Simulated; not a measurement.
# Be2C: the cost of one run

Method: DFT PBE, scalar-relativistic, plane waves, PAW.

## Step 1: The structure to begin with

Symmetry: P6_3/mmc, No. 194, hexagonal system. Conventional cell: a = 5.393 Å, b = 5.393 Å, c = 8.807 Å, α = 90.00°, β = 90.00°, γ = 120.00°. Around Be (site symmetry 2/m) lie 2 C at 1.65 Å. Around Be (site symmetry -6m2) lie 2 C at 1.65 Å. Around C (site symmetry 3m) lie 4 Be at 1.65 Å.

Structure file:

```xyz
12
Lattice="5.3934 0.0000 0.0000 -2.6967 4.6709 0.0000 0.0000 0.0000 8.8075" Properties=species:S:1:pos:R:3 pbc="T T T"
Be   -1.3484    2.3354    0.0000
Be    1.3484    2.3354    0.0000
Be    2.6967    0.0000    0.0000
Be    0.0000    3.1139    6.6056
Be    2.6967    1.5570    2.2019
Be    2.6967    0.0000    4.4037
Be    1.3484    2.3354    4.4037
Be   -1.3484    2.3354    4.4037
C     0.0000    3.1139    8.2570
C     2.6967    1.5570    3.8533
C     2.6967    1.5570    0.5505
C     0.0000    3.1139    4.9542
```

The cell is invented: 4-connected net, bridging atoms on its edges (P6_3/mmc, No. 194). Its size is a rough estimate.

## Step 2: Probe: one point on a coarse mesh

Input file input.yaml:

```yaml
crystal:
  lattice:
    - [5.39344972, 0.0, 0.0]
    - [-2.69672486, 4.67086447, 0.0]
    - [0.0, 0.0, 8.80746699]
  atoms:
    - { symbol: Be, position: [0.0, 0.5, 0.0] }
    - { symbol: Be, position: [0.5, 0.5, 0.0] }
    - { symbol: Be, position: [0.5, 0.0, 0.0] }
    - { symbol: Be, position: [0.33333333, 0.66666667, 0.75] }
    - { symbol: Be, position: [0.66666667, 0.33333333, 0.25] }
    - { symbol: Be, position: [0.5, 0.0, 0.5] }
    - { symbol: Be, position: [0.5, 0.5, 0.5] }
    - { symbol: Be, position: [0.0, 0.5, 0.5] }
    - { symbol: C, position: [0.33333333, 0.66666667, 0.93749999] }
    - { symbol: C, position: [0.66666667, 0.33333333, 0.43749999] }
    - { symbol: C, position: [0.66666667, 0.33333333, 0.06250001] }
    - { symbol: C, position: [0.33333333, 0.66666667, 0.56250001] }
basis:
  ecutwfc: 420
kpoints:
  mp_grid: { grid: [6, 6, 2] }
hamiltonian:
  xc: pbe
scf:
  occupations: { method: gaussian, width: 0.1 }
  lower_state_search: "off"
output:
  forces: true
  stress: true
  eigenvalues: true
```

The run is started by

```bash
dft run input.yaml --threads 1 --pin off --max-ram 2560MiB --backend cpu --events-out ev --progress --plain --runs-dir out
```

Q: Estimate wall time and peak memory on 1 thread of Arm Neoverse V1, shared host.

About 6.5 s, with a peak of 0.41 GiB.
